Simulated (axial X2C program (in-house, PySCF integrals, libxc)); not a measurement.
# SeP: bond curves with and without spin–orbit coupling, part 2 of 2

Computed with an in-house X2C program for linear molecules on PySCF integrals; all-electron X2C, Se dyall-cv3z, P dyall-v3z.

**9. PBE0, 2c**

State followed: Ω = 1/2 (excess of +ω over −ω: ω = 1/2). The scan is laid around 2.038 Å, a first estimate of the minimum, and this SCF restarts from the orbitals of the search.

Output at 2.038 Å:

```text
two-component X2C + atomic mean field  PBE0
basis functions 148  fitting functions 881  grid points 5077
iter        total energy     max residual
   1      -2769.003258850     3.33e+00
   2      -2770.845676971     1.67e-02
   3      -2770.847008153     2.05e-02
   4      -2770.854245752     1.46e-03
   5      -2770.854295516     7.62e-04
   6      -2770.854286110     1.14e-03
   7      -2770.854310735     1.50e-04
   8      -2770.854312010     1.06e-04
   9      -2770.854313355     5.64e-05
  10      -2770.854314165     1.21e-05
  11      -2770.854314176     2.23e-06
  12      -2770.854314176     5.24e-07
converged
one-electron -4114.84180521  Coulomb 1324.00704924  exact exchange -27.36955941  xc functional -84.13115229  nuclear repulsion 132.42413031  atomic mean-field constant -0.94297682
```

Along the bond, energies from the lowest point:

| R (Å) | E (eV) | μ (D) | HOMO (eV) | LUMO (eV) | iterations |
| --- | --- | --- | --- | --- | --- |
| 1.773 | 1.4325 | -0.41 | -4.99 | -2.98 | 12 |
| 1.855 | 0.5911 | -0.25 | -5.24 | -3.22 | 12 |
| 1.916 | 0.2322 | -0.12 | -5.42 | -3.40 | 12 |
| 1.977 | 0.0486 | 0.01 | -5.59 | -3.57 | 12 |
| 2.038 | 0.0000 | 0.14 | -5.76 | -3.74 | 12 |
| 2.109 | 0.0704 | 0.30 | -5.93 | -3.92 | 12 |
| 2.181 | 0.2380 | 0.46 | -6.10 | -4.08 | 12 |
| 2.272 | 0.5378 | 0.62 | -6.26 | -4.23 | 13 |
| 2.385 | 0.9503 | 0.75 | -6.40 | -4.30 | 13 |
| 2.547 | 1.5400 | 0.89 | -6.53 | -4.29 | 13 |

Dipoles are positive if P is the positive end.

Outer spinors at the reference distance:

```json
{"ω": "-1/2", "occupied": "yes", "ε (eV)": "-21.14", "atomic character": "59% Se s, 24% P s, 9% P p", "λ mixture": "100% σ"}
{"ω": "1/2", "occupied": "yes", "ε (eV)": "-20.88", "atomic character": "61% Se s, 21% P s, 10% P p", "λ mixture": "100% σ"}
{"ω": "-1/2", "occupied": "yes", "ε (eV)": "-15.37", "atomic character": "49% P s, 21% Se s, 20% Se p", "λ mixture": "100% σ"}
{"ω": "1/2", "occupied": "yes", "ε (eV)": "-14.51", "atomic character": "49% P s, 24% Se p, 19% Se s", "λ mixture": "100% σ"}
{"ω": "-1/2", "occupied": "yes", "ε (eV)": "-9.39", "atomic character": "42% P p, 42% Se p, 10% P s", "λ mixture": "99% σ, 1% π"}
{"ω": "1/2", "occupied": "yes", "ε (eV)": "-9.26", "atomic character": "54% Se p, 40% P p, 2% P s", "λ mixture": "84% π, 16% σ"}
{"ω": "1/2", "occupied": "yes", "ε (eV)": "-9.02", "atomic character": "44% P p, 40% Se p, 11% P s", "λ mixture": "83% σ, 17% π"}
{"ω": "-3/2", "occupied": "yes", "ε (eV)": "-8.63", "atomic character": "54% Se p, 41% P p, 2% P d", "λ mixture": "100% π"}
{"ω": "-1/2", "occupied": "yes", "ε (eV)": "-8.45", "atomic character": "66% Se p, 28% P p, 3% P d", "λ mixture": "99% π, 1% σ"}
{"ω": "3/2", "occupied": "yes", "ε (eV)": "-8.27", "atomic character": "64% Se p, 31% P p, 3% P d", "λ mixture": "100% π"}
{"ω": "1/2", "occupied": "yes", "ε (eV)": "-5.76", "atomic character": "53% P p, 38% Se p, 4% Se d", "λ mixture": "100% π"}
{"ω": "-3/2", "occupied": "no", "ε (eV)": "-3.74", "atomic character": "52% P p, 38% Se p, 4% Se d", "λ mixture": "100% π"}
{"ω": "-1/2", "occupied": "no", "ε (eV)": "-3.06", "atomic character": "64% P p, 26% Se p, 6% Se d", "λ mixture": "100% π"}
{"ω": "3/2", "occupied": "no", "ε (eV)": "-2.97", "atomic character": "62% P p, 29% Se p, 6% Se d", "λ mixture": "100% π"}
{"ω": "-1/2", "occupied": "no", "ε (eV)": "0.20", "atomic character": "35% P p, 23% Se p, 19% P d", "λ mixture": "100% σ"}
```

PBE0 fields in the half plane through the axis: z from -2.4 to 4.2 Å across, distance from the axis 0.15 to 2.25 Å upwards; Se lies at z = 0 and P at z = 2.038 Å; the ELF is damped to zero where the density is low.

log10 density (e/bohr³). Ten even steps from '0' (-4.63 ) to '9' (1.42 ):
```
00111222222222222221100
01122233333333333322110
01223334444434443333211
11233444444444444443321
12234455555555555544322
12344556665555555554332
12345567776666666554432
22345568986666897655432
```

ELF. Ten even steps from '0' (0.00 ) to '9' (0.92 ):
```
00000112210000111100000
00001244432111234431000
00013566654323567664200
00135788876545788886410
00247898877666899998620
00358885346777558999741
01368832523783021899851
01368728281780975399852
```

Re = 2.034 Å, ωe = 582 cm⁻¹, ωexe = 2.19 cm⁻¹, Be = 0.1826 cm⁻¹, De = 3.75 eV, μ = 0.13 D.

**10. HF, 2c**

The SCF at the reference distance of 2.038 Å:

```text
two-component X2C + atomic mean field  HF
basis functions 148  fitting functions 881  grid points 5077
iter        total energy     max residual
   1      -2768.831840112     1.58e-01
   2      -2768.854998901     7.36e-03
   3      -2768.856230318     5.19e-03
   4      -2768.856794110     2.83e-03
   5      -2768.857240659     2.47e-03
   6      -2768.857772132     2.79e-03
   7      -2768.857959077     2.89e-03
   8      -2768.856860428     2.56e-03
   9      -2768.853298799     2.88e-03
  10      -2768.853328548     3.10e-03
  11      -2768.850566671     5.66e-03
  12      -2768.858855107     3.37e-03
  13      -2768.858633045     3.31e-03
  14      -2768.858747068     3.59e-03
  15      -2768.853117010     3.68e-03
  16      -2768.854109234     3.18e-03
  17      -2768.853417402     4.10e-03
  18      -2768.853751508     3.79e-03
  19      -2768.852839217     4.67e-03
  20      -2768.853103318     4.24e-03
  21      -2768.852062814     5.54e-03
  22      -2768.852114182     5.39e-03
  23      -2768.831840112     2.32e-01
  24      -2768.855002423     7.63e-03
  25      -2768.856272585     1.58e-02
  26      -2768.857043198     5.31e-03
  27      -2768.857962095     9.21e-03
  28      -2768.859723493     2.30e-02
  29      -2768.860974996     2.16e-02
  30      -2768.862848171     3.68e-03
  31      -2768.863043865     1.53e-03
  32      -2768.863077626     8.71e-04
  33      -2768.863088857     3.41e-04
  34      -2768.863090334     9.91e-05
  35      -2768.863090531     5.63e-05
  36      -2768.863090580     3.10e-05
  37      -2768.863090595     1.68e-05
  38      -2768.863090598     6.06e-06
  39      -2768.863090599     2.24e-06
converged
one-electron -4114.58809718  Coulomb 1323.86459741  exact exchange -109.62074432  xc functional 0.00000000  nuclear repulsion 132.42413031  atomic mean-field constant -0.94297682
```

Re = 2.111 Å, ωe = 412 cm⁻¹, Be = 0.1694 cm⁻¹, De = 1.23 eV, μ = 0.34 D.

**11. BP86, 2c**

The SCF at the reference distance of 2.038 Å:

```text
two-component X2C + atomic mean field  BP86
basis functions 148  fitting functions 881  grid points 5077
iter        total energy     max residual
   1      -2771.640368345     7.80e-02
   2      -2771.643804729     7.30e-03
   3      -2771.632484617     2.33e-02
   4      -2771.644048976     5.50e-03
   5      -2771.644608850     7.06e-04
   6      -2771.644620237     1.45e-04
   7      -2771.644620811     6.22e-05
   8      -2771.644620997     7.67e-06
   9      -2771.644621006     2.95e-06
  10      -2771.644621006     2.41e-06
converged
one-electron -4114.76053648  Coulomb 1323.91207808  exact exchange 0.00000000  xc functional -112.27731609  nuclear repulsion 132.42413031  atomic mean-field constant -0.94297682
```

Re = 2.063 Å, ωe = 543 cm⁻¹, ωexe = 1.66 cm⁻¹, Be = 0.1774 cm⁻¹, De = 4.22 eV, μ = 0.04 D.

**12. MP2 and beyond, 2c**

Correlated methods: 11 electrons correlated (frozen shells, counted by type: Se 3 s, 2 p, 1 d; P 2 s, 1 p), 183 virtual spinors in MP2, 90 natural virtuals in coupled cluster.

Output of the correlated part at 2.038 Å:

```text
correlated 11  virtual 183  natural virtual 90  E(MP2) -0.251896582  MP2 remainder -0.006542625
iter   CCSD correlation   residual
   1     -0.264301984   1.41e-01
   2     -0.274772556   7.54e-02
   3     -0.279647244   5.05e-02
   4     -0.283692104   3.39e-02
   5     -0.284769423   1.29e-02
   6     -0.285143434   5.25e-03
   7     -0.285271333   1.79e-03
   8     -0.285241275   7.77e-04
   9     -0.285249882   3.77e-04
  10     -0.285244970   1.89e-04
  11     -0.285246006   8.22e-05
  12     -0.285246632   3.21e-05
  13     -0.285246436   1.38e-05
  14     -0.285246681   5.95e-06
  15     -0.285246774   2.63e-06
  16     -0.285246896   1.50e-06
  17     -0.285246971   7.45e-07
  18     -0.285246996   3.47e-07
  19     -0.285247010   1.68e-07
(T) -0.017307790  T1 0.0987  D1 0.2325  max T2 0.122
```

MP2: No constants are quoted: the reference is strongly spin-contaminated.

CCSD: Re = 2.033 Å, ωe = 575 cm⁻¹, ωexe = 3.08 cm⁻¹, Be = 0.1828 cm⁻¹, De = 3.01 eV. T1 at Re = 0.069 (Lee–Taylor, the printed value over √2).

CCSD(T): Re = 2.036 Å, ωe = 583 cm⁻¹, ωexe = 2.37 cm⁻¹, Be = 0.1821 cm⁻¹, De = 3.28 eV. T1 at Re = 0.070 (Lee–Taylor, the printed value over √2).

**13. A higher determinant, 2c**

State: Ω = 3/2 (excess of +ω over −ω: ω = 3/2).

Output at the reference distance:

```text
two-component X2C + atomic mean field  PBE0
basis functions 148  fitting functions 881  grid points 5077
iter        total energy     max residual
   1      -2768.998619834     3.33e+00
   2      -2770.841127567     1.68e-02
   3      -2770.842452053     2.05e-02
   4      -2770.849682865     1.40e-03
   5      -2770.849727964     8.20e-04
   6      -2770.849714654     1.23e-03
   7      -2770.849744361     1.24e-04
   8      -2770.849744898     7.45e-05
   9      -2770.849745347     4.23e-05
  10      -2770.849745764     1.31e-05
  11      -2770.849745781     1.93e-06
  12      -2770.849745781     4.81e-07
converged
one-electron -4114.79860302  Coulomb 1323.96558441  exact exchange -27.36869865  xc functional -84.12918202  nuclear repulsion 132.42413031  atomic mean-field constant -0.94297682
```

```csv
R (Å),E above the lowest PBE0 point (eV)
1.773,1.547
1.855,0.708
1.916,0.351
1.977,0.170
2.038,0.124
2.109,0.200
2.181,0.375
2.272,0.694
2.385,1.134
```

Re = 2.032 Å, ωe = 587 cm⁻¹, Be = 0.1829 cm⁻¹, μ = 0.20 D. Te = 0.12 eV.

**14. The 2c curves together**

Energy (eV) of the followed determinant, 2c, from each level's lowest point:

```csv
R (Å),PBE0,HF,MP2 (spin-contaminated),CCSD,CCSD(T),BP86
1.773,1.432,1.547,1.137,n/a,n/a,1.619
1.855,0.591,0.720,0.285,0.608,0.640,0.725
1.916,0.232,0.365,0.018,0.233,0.251,0.324
1.977,0.049,0.154,0.000,0.047,0.055,0.095
2.038,0.000,0.041,0.075,0.000,0.000,0.000
2.109,0.070,0.000,0.209,0.068,0.065,0.016
2.181,0.238,0.031,0.373,0.224,0.226,0.133
2.272,0.538,0.146,0.609,0.492,0.513,0.382
2.385,0.950,0.361,0.923,n/a,n/a,0.777
2.547,1.540,0.717,1.441,n/a,n/a,1.412
```

The whole job took 2.2 min on 1 thread of Arm Neoverse V1, shared host; peak memory 0.66 GiB.

**15. What came out**

This closing draws on all 2 parts.

Lowest determinant that the search found at its distance, spin-free: M_S = 1/2, Λ = 1 (beyond closed shells: π+α).

Lowest determinant that the search found at its distance, 2c: Ω = 1/2 (excess of +ω over −ω: ω = 1/2).

```
Hamiltonian    level  Re (Å)  ωe (cm⁻¹)  De (eV)  μ (D)
  spin-free     PBE0   2.032        586     3.75   0.17
  spin-free       HF   2.106        410     1.20   0.38
  spin-free     CCSD   2.029        583     3.07    n/a
  spin-free  CCSD(T)   2.033        588     3.34    n/a
  spin-free     BP86   2.061        545     4.22   0.08
         2c     PBE0   2.034        582     3.75   0.13
         2c       HF   2.111        412     1.23   0.34
         2c     CCSD   2.033        575     3.01    n/a
         2c  CCSD(T)   2.036        583     3.28    n/a
         2c     BP86   2.063        543     4.22   0.04
```

Dipoles are positive if P is the positive end. No constants: spin-free MP2 (the reference is strongly spin-contaminated); 2c MP2 (the reference is strongly spin-contaminated). Spin-free ⟨S²⟩ is off its pure value at HF 1.31.

Time per point (s) on 1 thread of Arm Neoverse V1, shared host (2c runs; CCSD comes with the CCSD(T) run); the times are rough: PBE0 0.54, HF 0.45, CCSD(T) 6.6, BP86 0.27.

**Reading.** At CCSD(T), going from spin-free to two-component changes Re by +3 mÅ, ωe by -0.9 %, which is small (part of it comes from the scalar share of the two-electron terms). De moves by -0.07 eV; both De rest on single-determinant atoms, which can miss part of an open shell's spin–orbit lowering.

De refers to Se + P, each in the lowest determinant found, which need not be this curve's own limit. Each curve is one determinant whose occupation by symmetry is held fixed; it was picked as the lowest of a PBE0 search that is not exhaustive. Dissociation energies refer to the lowest single-determinant-based atoms at the same level and basis. Density functionals use the spin component along the axis (collinear). Coupled cluster ran in a truncated set of natural virtual spinors; the MP2 energy of the rest was added. The spin-free determinant is spin-contaminated at some levels. T1 at Re is 0.071 (Lee–Taylor), above the customary mark of 0.02.
